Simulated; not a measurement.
**CH₄O₂SeSi: two torsions**

Aim: map the energy of CH₄O₂SeSi, SMILES O[Si]1([SeH])CO1 over two coordinates, and find its wells, ridges and stiffness.

The runs use an electronic-structure code; RHF/def2-SVP.

## Step 1: Starting geometry

SMILES `O[Si]1([SeH])CO1`, 9 atoms, charge 0, spin multiplicity 1.

Atoms are counted from 1 here; the program's logs count them from 0.

Bond lengths: O1–Si2 1.665 Å, O1–H6 0.975 Å, Si2–Se3 2.262 Å, Si2–C4 1.826 Å, Si2–O5 1.687 Å, Se3–H7 1.486 Å, C4–O5 1.517 Å, C4–H8 1.109 Å, C4–H9 1.109 Å. Angles: Si2–O1–H6 114.1°, O1–Si2–Se3 103.7°, O1–Si2–C4 127.0°, O1–Si2–O5 118.0°, Se3–Si2–C4 126.1°, Se3–Si2–O5 122.4°, C4–Si2–O5 51.0°, Si2–Se3–H7 90.4°, Si2–C4–O5 59.8°, Si2–C4–H8 123.2°, Si2–C4–H9 122.6°, O5–C4–H8 112.8°, O5–C4–H9 113.0°, H8–C4–H9 112.0°, Si2–O5–C4 69.3°.

Coordinates:

```mol
CH4O2SeSi
  3D, bonds by distance, orders not assigned

  9  9  0  0  0  0  0  0  0  0999 V2000
   -0.8077    1.2636    1.4399 O   0  0
    0.0633    0.4051    0.3095 Si  0  0
    2.2073    0.9945    0.7271 Se  0  0
   -0.4879   -1.0731   -0.6101 C   0  0
   -0.5573    0.2974   -1.2557 O   0  0
   -1.7490    1.3781    1.2143 H   0  0
    2.6877   -0.0201   -0.2462 H   0  0
   -1.4869   -1.5344   -0.4740 H   0  0
    0.2191   -1.7571   -1.1218 H   0  0
  1  2  8  0
  1  6  8  0
  2  3  8  0
  2  4  8  0
  2  5  8  0
  3  7  8  0
  4  5  8  0
  4  8  8  0
  4  9  8  0
M  END
```

This geometry comes from a loose relaxation at PBE in a small basis, which is not shown.

## Step 2: Relaxing the molecule

The input, input.yaml:

```yaml
crystal:
  periodic: [false, false, false]
  atoms:
    - { symbol: O, position_ang: [-0.807739, 1.263565, 1.43993] }
    - { symbol: Si, position_ang: [0.063309, 0.405145, 0.309512] }
    - { symbol: Se, position_ang: [2.207289, 0.994459, 0.727086] }
    - { symbol: C, position_ang: [-0.487858, -1.073119, -0.61013] }
    - { symbol: O, position_ang: [-0.557264, 0.297439, -1.255727] }
    - { symbol: H, position_ang: [-1.749023, 1.378056, 1.214295] }
    - { symbol: H, position_ang: [2.687741, -0.020066, -0.246171] }
    - { symbol: H, position_ang: [-1.486859, -1.534444, -0.473978] }
    - { symbol: H, position_ang: [0.219104, -1.757134, -1.121816] }
basis:
  gaussian: { orbitals: def2-SVP }
hamiltonian:
  xc: hf
output:
  forces: true
relax:
  f_tol: 0.003
  max_steps: 120
```

The run is started by

```sh
dft run input.yaml --threads 1 --pin off --max-ram 2560MiB --backend cpu --events-out ev --progress --plain --runs-dir out
```

Standard output (excerpt; [...] marks lines left out):

```text
Warning: RAYON_NUM_THREADS=1 ignored (pool sized by the plan → 1); use --threads N
[...]
Functional definition: HF
[...]
1161 factors; integrals over basis functions are off by at most 3.4e-4 eV
[...]
mean field -78319.86013094 eV, -2878.2017727041 hartree, gradient 2.8e-5 eV, S^2 0.000000; 0 other end points of the search recorded, 0 dependent functions left out
[...]
reference -78319.86013094 eV, -2878.2017727041 hartree; 37, 37 occupied and 75, 75 virtual orbitals, 1161 factors
relax step   1: F+E_penalty+E_count = -78319.86013094 eV  Δ(F+E_penalty+E_count) = +0.000e0 eV  max|allowed force component| = 1.804e0 eV/Å  Δτ_max = 0.0000 Å  (35 SCF iters, accepted)
[...]
relax step   4: F+E_penalty+E_count = -78320.01952245 eV  Δ(F+E_penalty+E_count) = -6.035e-3 eV  max|allowed force component| = 2.015e-1 eV/Å  Δτ_max = 0.0717 Å  (33 SCF iters, accepted)
[...]
relax step   7: F+E_penalty+E_count = -78320.02415553 eV  Δ(F+E_penalty+E_count) = +1.768e-3 eV  max|allowed force component| = 1.399e-1 eV/Å  Δτ_max = 0.0599 Å  (35 SCF iters, rejected (line search))
[...]
relax step  10: F+E_penalty+E_count = -78320.02678632 eV  Δ(F+E_penalty+E_count) = -9.190e-6 eV  max|allowed force component| = 1.359e-2 eV/Å  Δτ_max = 0.0162 Å  (34 SCF iters, accepted)
[...]
relax step  13: F+E_penalty+E_count = -78320.02684529 eV  Δ(F+E_penalty+E_count) = -2.621e-6 eV  max|allowed force component| = 6.763e-3 eV/Å  Δτ_max = 0.0007 Å  (23 SCF iters, accepted)
[...]
relax step  14: F+E_penalty+E_count = -78320.02684917 eV  Δ(F+E_penalty+E_count) = -3.887e-6 eV  max|allowed force component| = 1.244e-3 eV/Å  Δτ_max = 0.0006 Å  (23 SCF iters, accepted)
1161 factors; integrals over basis functions are off by at most 3.1e-4 eV
[...]
mean field -78320.02684917 eV, -2878.2078994863 hartree, gradient 4.4e-5 eV, S^2 0.000000; 1 other end points of the search recorded, 0 dependent functions left out
[...]
reference -78320.02684917 eV, -2878.2078994863 hartree; 37, 37 occupied and 75, 75 virtual orbitals, 1161 factors
Total energy: -78320.02684917 eV, -2878.2078994863 hartree
Atom 0 at    -0.816667     1.261586     1.356581 Å, force     0.000000    -0.000706    -0.000283 eV/Å
Atom 1 at     0.060421     0.401028     0.292333 Å, force    -0.000306     0.000881    -0.000684 eV/Å
Atom 2 at     2.194207     0.921007     0.762396 Å, force     0.000058    -0.000236    -0.000015 eV/Å
Atom 3 at    -0.508183    -1.066644    -0.584618 Å, force    -0.000304    -0.001244     0.000347 eV/Å
Atom 4 at    -0.456061     0.253262    -1.252032 Å, force     0.000328     0.000246     0.000602 eV/Å
Atom 5 at    -1.756335     1.322119     1.271305 Å, force     0.000293    -0.000150    -0.000237 eV/Å
Atom 6 at     2.729794     0.100260    -0.313623 Å, force    -0.000239     0.000157     0.000073 eV/Å
Atom 7 at    -1.522959    -1.450167    -0.508962 Å, force     0.000474     0.000558     0.000066 eV/Å
Atom 8 at     0.164484    -1.788551    -1.040380 Å, force    -0.000303     0.000494     0.000130 eV/Å
Dipole moment:    -0.196563    -0.272776     0.181653 e Å
```

Run time: 52 s. Hardware: 1 thread of Arm Neoverse V1, shared host; peak memory 0.25 GiB.

Energy and force along the way: (the energy doesn't fall at every step)

| step | energy from step 1 (eV) | largest force component (eV/Å) |
| --- | --- | --- |
| 1 | 0.0000 | 1.8039 |
| 2 | -0.1024 | 1.0399 |
| 3 | -0.1534 | 0.3199 |
| 4 | -0.1594 | 0.2015 |
| 5 | -0.1648 | 0.0808 |
| 6 | -0.1658 | 0.0536 |
| 7 | -0.1640 | 0.1399 |
| 8 | -0.1666 | 0.0300 |
| 9 | -0.1666 | 0.0211 |
| 10 | -0.1667 | 0.0136 |
| 11 | -0.1667 | 0.0124 |
| 12 | -0.1667 | 0.0138 |
| 13 | -0.1667 | 0.0068 |
| 14 | -0.1667 | 0.0012 |

Bond lengths before and after, largest changes first:

| bond | before (Å) | after (Å) | change (Å) |
| --- | --- | --- | --- |
| Si2–O5 | 1.687 | 1.635 | -0.052 |
| O1–Si2 | 1.665 | 1.626 | -0.040 |
| C4–O5 | 1.517 | 1.480 | -0.037 |
| Se3–H7 | 1.486 | 1.455 | -0.030 |
| O1–H6 | 0.975 | 0.945 | -0.029 |
| Si2–C4 | 1.826 | 1.802 | -0.024 |
| C4–H9 | 1.109 | 1.087 | -0.022 |
| C4–H8 | 1.109 | 1.087 | -0.021 |

## Step 3: The grid

- dihedral H6–O1–Si2–C4: 18 values from −180 to 160 °, periodic
- dihedral C4–Si2–Se3–H7: 18 values from −180 to 160 °, periodic

Nothing else is relaxed (all other coordinates rigid). Energies count from the relaxed molecule at the same level. Points are written as (first, second).

Below, 3 of the grid's runs; all are launched alike.

## Step 4: Point (120°, 60°)

The input, input.yaml:

```yaml
crystal:
  periodic: [false, false, false]
  atoms:
    - { symbol: O, position_ang: [-0.816667, 1.261586, 1.356581] }
    - { symbol: Si, position_ang: [0.060421, 0.401028, 0.292333] }
    - { symbol: Se, position_ang: [-1.183315, -1.421523, -0.126966] }
    - { symbol: C, position_ang: [1.369877, 1.059183, -0.755793] }
    - { symbol: O, position_ang: [1.682114, 0.297671, 0.474214] }
    - { symbol: H, position_ang: [-1.756335, 1.322119, 1.271305] }
    - { symbol: H, position_ang: [-0.033557, -2.313174, -0.163157] }
    - { symbol: H, position_ang: [1.715518, 2.088837, -0.70167] }
    - { symbol: H, position_ang: [1.724341, 0.559855, -1.653779] }
basis:
  gaussian: { orbitals: def2-SVP }
hamiltonian:
  xc: hf
output:
  forces: true
```

The run is started by

```sh
dft run input.yaml --threads 1 --pin off --max-ram 2560MiB --backend cpu --events-out ev --progress --plain --runs-dir out
```

Standard output (excerpt; [...] marks lines left out):

```text
Warning: RAYON_NUM_THREADS=1 ignored (pool sized by the plan → 1); use --threads N
[...]
[... 1 set-up line as earlier in the session ...]
[...]
1084 factors; integrals over basis functions are off by at most 1.1e-3 eV
[...]
mean field -78319.82313518 eV, -2878.2004131352 hartree, gradient 2.1e-5 eV, S^2 0.000000; 0 other end points of the search recorded, 0 dependent functions left out
[...]
reference -78319.82313518 eV, -2878.2004131352 hartree; 37, 37 occupied and 75, 75 virtual orbitals, 1084 factors
Total energy: -78319.82313518 eV, -2878.2004131352 hartree
Atom 0 at    -0.816667     1.261586     1.356581 Å, force     0.126731     0.443612    -0.126182 eV/Å
Atom 1 at     0.060421     0.401028     0.292333 Å, force     0.182534     0.199170     0.085112 eV/Å
Atom 2 at    -1.183315    -1.421523    -0.126966 Å, force     0.056644    -0.509322    -0.122026 eV/Å
Atom 3 at     1.369877     1.059183    -0.755793 Å, force    -0.024118     0.089439    -0.040412 eV/Å
Atom 4 at     1.682114     0.297671     0.474214 Å, force    -0.305864    -0.114303     0.101670 eV/Å
Atom 5 at    -1.756335     1.322119     1.271305 Å, force     0.062684    -0.034957     0.146670 eV/Å
Atom 6 at    -0.033557    -2.313174    -0.163157 Å, force    -0.043298    -0.015117    -0.118994 eV/Å
Atom 7 at     1.715518     2.088837    -0.701670 Å, force    -0.028878    -0.022968     0.058386 eV/Å
Atom 8 at     1.724341     0.559855    -1.653779 Å, force    -0.026435    -0.035555     0.015777 eV/Å
Dipole moment:    -0.461804     0.061588    -0.294226 e Å
```

Run time: 3.1 s. Hardware: 1 thread of Arm Neoverse V1, shared host; peak memory 0.22 GiB.

On the map this point reads 1643 cm⁻¹.

## Step 5: Grid point (−40°, 20°)

The input, input.yaml:

```yaml
crystal:
  periodic: [false, false, false]
  atoms:
    - { symbol: O, position_ang: [-0.816667, 1.261586, 1.356581] }
    - { symbol: Si, position_ang: [0.060421, 0.401028, 0.292333] }
    - { symbol: Se, position_ang: [2.156087, 1.174249, 0.526206] }
    - { symbol: C, position_ang: [-0.414264, -1.189998, -0.40747] }
    - { symbol: O, position_ang: [-0.559001, 0.062436, -1.182565] }
    - { symbol: H, position_ang: [-1.756335, 1.322119, 1.271305] }
    - { symbol: H, position_ang: [2.703525, 0.26318, -0.468057] }
    - { symbol: H, position_ang: [-1.372201, -1.665563, -0.210545] }
    - { symbol: H, position_ang: [0.293968, -1.878646, -0.860816] }
basis:
  gaussian: { orbitals: def2-SVP }
hamiltonian:
  xc: hf
output:
  forces: true
```

The run is started by

```sh
dft run input.yaml --threads 1 --pin off --max-ram 2560MiB --backend cpu --events-out ev --progress --plain --runs-dir out
```

Standard output (excerpt; [...] marks lines left out):

```text
Warning: RAYON_NUM_THREADS=1 ignored (pool sized by the plan → 1); use --threads N
[...]
[... 1 set-up line as earlier in the session ...]
[...]
1084 factors; integrals over basis functions are off by at most 1.1e-3 eV
[...]
mean field -78320.02459847 eV, -2878.2078167745 hartree, gradient 2.3e-5 eV, S^2 0.000000; 0 other end points of the search recorded, 0 dependent functions left out
[...]
reference -78320.02459847 eV, -2878.2078167745 hartree; 37, 37 occupied and 75, 75 virtual orbitals, 1084 factors
Total energy: -78320.02459847 eV, -2878.2078167745 hartree
Atom 0 at    -0.816667     1.261586     1.356581 Å, force    -0.013826     0.048735    -0.036783 eV/Å
Atom 1 at     0.060421     0.401028     0.292333 Å, force     0.020358    -0.031546     0.017323 eV/Å
Atom 2 at     2.156087     1.174249     0.526206 Å, force     0.003731    -0.021123     0.007368 eV/Å
Atom 3 at    -0.414264    -1.189998    -0.407470 Å, force     0.015136    -0.006096    -0.000803 eV/Å
Atom 4 at    -0.559001     0.062436    -1.182565 Å, force    -0.026333     0.019848     0.001511 eV/Å
Atom 5 at    -1.756335     1.322119     1.271305 Å, force    -0.008903    -0.026188     0.013157 eV/Å
Atom 6 at     2.703525     0.263180    -0.468057 Å, force     0.006203     0.006450    -0.003942 eV/Å
Atom 7 at    -1.372201    -1.665563    -0.210545 Å, force     0.004189     0.006699     0.008301 eV/Å
Atom 8 at     0.293968    -1.878646    -0.860816 Å, force    -0.000554     0.003222    -0.006131 eV/Å
Dipole moment:    -0.150892    -0.240067     0.195729 e Å
```

Run time: 2.9 s. Hardware: 1 thread of Arm Neoverse V1, shared host; peak memory 0.22 GiB.

That is 18 cm⁻¹ from the zero.

## Step 6: Grid point (−120°, 160°)

The input, input.yaml:

```yaml
crystal:
  periodic: [false, false, false]
  atoms:
    - { symbol: O, position_ang: [-0.816667, 1.261586, 1.356581] }
    - { symbol: Si, position_ang: [0.060421, 0.401028, 0.292333] }
    - { symbol: Se, position_ang: [0.301105, 1.762139, -1.477929] }
    - { symbol: C, position_ang: [1.104582, -1.009996, 0.69872] }
    - { symbol: O, position_ang: [-0.236333, -1.195466, 0.100507] }
    - { symbol: H, position_ang: [-1.756335, 1.322119, 1.271305] }
    - { symbol: H, position_ang: [-1.071407, 2.242188, -1.41421] }
    - { symbol: H, position_ang: [1.17184, -1.433193, 1.698203] }
    - { symbol: H, position_ang: [1.900478, -1.37033, 0.052144] }
basis:
  gaussian: { orbitals: def2-SVP }
hamiltonian:
  xc: hf
output:
  forces: true
```

The run is started by

```sh
dft run input.yaml --threads 1 --pin off --max-ram 2560MiB --backend cpu --events-out ev --progress --plain --runs-dir out
```

Standard output (excerpt; [...] marks lines left out):

```text
Warning: RAYON_NUM_THREADS=1 ignored (pool sized by the plan → 1); use --threads N
[...]
[... 1 set-up line as earlier in the session ...]
[...]
1085 factors; integrals over basis functions are off by at most 1.1e-3 eV
[...]
mean field -78319.78602339 eV, -2878.1990493020 hartree, gradient 2.2e-5 eV, S^2 0.000000; 0 other end points of the search recorded, 0 dependent functions left out
[...]
reference -78319.78602339 eV, -2878.1990493020 hartree; 37, 37 occupied and 75, 75 virtual orbitals, 1085 factors
Total energy: -78319.78602339 eV, -2878.1990493020 hartree
Atom 0 at    -0.816667     1.261586     1.356581 Å, force    -0.225099    -0.245908     0.356385 eV/Å
Atom 1 at     0.060421     0.401028     0.292333 Å, force    -0.047764     0.123920     0.071324 eV/Å
Atom 2 at     0.301105     1.762139    -1.477929 Å, force     0.325013    -0.032997    -0.580044 eV/Å
Atom 3 at     1.104582    -1.009996     0.698720 Å, force    -0.165629    -0.000171    -0.125380 eV/Å
Atom 4 at    -0.236333    -1.195466     0.100507 Å, force     0.123943    -0.055938     0.079107 eV/Å
Atom 5 at    -1.756335     1.322119     1.271305 Å, force     0.006568    -0.008847     0.126887 eV/Å
Atom 6 at    -1.071407     2.242188    -1.414210 Å, force     0.033177     0.037185     0.094697 eV/Å
Atom 7 at     1.171840    -1.433193     1.698203 Å, force    -0.028670     0.126341     0.006540 eV/Å
Atom 8 at     1.900478    -1.370330     0.052144 Å, force    -0.021539     0.056415    -0.029516 eV/Å
Dipole moment:    -0.175896     0.263780     0.123730 e Å
```

Wall time 2.9 s (1 thread of Arm Neoverse V1, shared host); peak memory 0.22 GiB.

That is 1942 cm⁻¹ from the zero.

## Step 7: All points together

324 points were computed. Energies in cm⁻¹, from the relaxed molecule at the same level; the table lists every other line.

| dihedral C4–Si2–Se3–H7 (°) ↓, dihedral H6–O1–Si2–C4 (°) → | −180 | −140 | −100 | −60 | −20 | 20 | 60 | 100 | 140 |
| --- | --- | --- | --- | --- | --- | --- | --- | --- | --- |
| 140 | 1848 | 2297 | 2095 | 1272 | 1014 | 1731 | 2297 | 1973 | 1567 |
| 100 | 1672 | 2199 | 2376 | 1694 | 1247 | 1884 | 2682 | 2505 | 1810 |
| 60 | 976 | 1128 | 1305 | 886 | 493 | 916 | 1687 | 1833 | 1377 |
| 20 | 855 | 823 | 622 | 161 | 38 | 509 | 998 | 1033 | 915 |
| −20 | 1599 | 1897 | 1586 | 857 | 785 | 1519 | 1956 | 1612 | 1316 |
| −60 | 1905 | 2439 | 2455 | 1701 | 1410 | 2197 | 2917 | 2584 | 1901 |
| −100 | 1429 | 1671 | 1819 | 1283 | 912 | 1514 | 2378 | 2436 | 1842 |
| −140 | 1403 | 1237 | 1087 | 563 | 304 | 835 | 1593 | 1865 | 1763 |
| −180 | 1752 | 1722 | 1299 | 571 | 385 | 989 | 1531 | 1504 | 1513 |

The dipole moment (D) at each point:

| dihedral C4–Si2–Se3–H7 (°) ↓, dihedral H6–O1–Si2–C4 (°) → | −180 | −140 | −100 | −60 | −20 | 20 | 60 | 100 | 140 |
| --- | --- | --- | --- | --- | --- | --- | --- | --- | --- |
| 140 | 2.20 | 1.61 | 1.39 | 1.56 | 2.02 | 2.61 | 2.95 | 2.95 | 2.70 |
| 100 | 1.90 | 1.24 | 0.96 | 1.18 | 1.70 | 2.31 | 2.65 | 2.63 | 2.39 |
| 60 | 1.88 | 1.06 | 0.49 | 0.96 | 1.74 | 2.45 | 2.82 | 2.78 | 2.46 |
| 20 | 2.11 | 1.16 | 0.56 | 1.20 | 2.11 | 2.88 | 3.27 | 3.22 | 2.82 |
| −20 | 2.43 | 1.45 | 1.00 | 1.61 | 2.55 | 3.34 | 3.71 | 3.63 | 3.21 |
| −60 | 2.75 | 1.84 | 1.46 | 1.98 | 2.87 | 3.66 | 4.03 | 3.93 | 3.51 |
| −100 | 2.92 | 2.12 | 1.75 | 2.14 | 2.93 | 3.69 | 4.05 | 3.97 | 3.59 |
| −140 | 2.89 | 2.22 | 1.90 | 2.15 | 2.81 | 3.51 | 3.89 | 3.84 | 3.48 |
| −180 | 2.60 | 2.00 | 1.75 | 1.92 | 2.45 | 3.09 | 3.47 | 3.47 | 3.16 |

On the same grid, largest force on an atom (eV/Å):

| dihedral C4–Si2–Se3–H7 (°) ↓, dihedral H6–O1–Si2–C4 (°) → | −180 | −140 | −100 | −60 | −20 | 20 | 60 | 100 | 140 |
| --- | --- | --- | --- | --- | --- | --- | --- | --- | --- |
| 140 | 0.77 | 0.80 | 0.72 | 0.53 | 0.42 | 0.53 | 0.70 | 0.75 | 0.76 |
| 100 | 0.71 | 0.71 | 0.69 | 0.55 | 0.39 | 0.50 | 0.65 | 0.78 | 0.76 |
| 60 | 0.48 | 0.47 | 0.39 | 0.29 | 0.20 | 0.44 | 0.44 | 0.50 | 0.53 |
| 20 | 0.35 | 0.28 | 0.18 | 0.13 | 0.06 | 0.24 | 0.22 | 0.29 | 0.34 |
| −20 | 0.53 | 0.50 | 0.39 | 0.36 | 0.20 | 0.28 | 0.40 | 0.50 | 0.47 |
| −60 | 0.81 | 0.83 | 0.70 | 0.49 | 0.43 | 0.59 | 0.73 | 0.74 | 0.75 |
| −100 | 0.81 | 0.82 | 0.76 | 0.57 | 0.46 | 0.58 | 0.77 | 0.85 | 0.83 |
| −140 | 0.63 | 0.58 | 0.49 | 0.34 | 0.24 | 0.41 | 0.48 | 0.60 | 0.64 |
| −180 | 0.62 | 0.60 | 0.47 | 0.34 | 0.23 | 0.33 | 0.46 | 0.54 | 0.60 |

Energy (cm⁻¹) at eleven even steps along the easiest path on the interpolated surface, from its minimum near (−40°, 20°): 3, 253, 799, 1061, 999, 898, 764, 740, 652, 289, 3.

## Step 8: Results

```
                       quantity                                                                   value
                   lowest point                                                    (−40°, 20°), 18 cm⁻¹
         highest computed point                                 (60°, −60°), 2899 cm⁻¹ above the lowest
              dipole moment (D)   0.44 at (−100°, 40°) to 4.08 at (80°, −80°); 1.65 at the lowest point
largest force on an atom (eV/Å)  0.06 at (−20°, 20°) to 0.89 at (−140°, −80°); 0.06 at the lowest point
        time for the whole task                                         18 min on 1 thread, shared host
```

What this shows: The lowest computed point is at (−40°, 20°), 18 cm⁻¹ from the relaxed molecule at the same level. There are further wells near (−20°, −160°) (230 cm⁻¹ above the lowest at that grid point); (140°, 160°) (1436 cm⁻¹ above the lowest at that grid point). The highest computed point, (60°, −60°), lies 2899 cm⁻¹ above the lowest. On the interpolated surface the easiest way out of the lowest well to its copy in the next cell or period passes a barrier of about 1100 cm⁻¹. Round the minimum the valley is somewhat tilted: raising dihedral H6–O1–Si2–C4 shifts the best value of dihedral C4–Si2–Se3–H7 upwards (coupling k₁₂/√(k₁₁k₂₂) about −0.3).
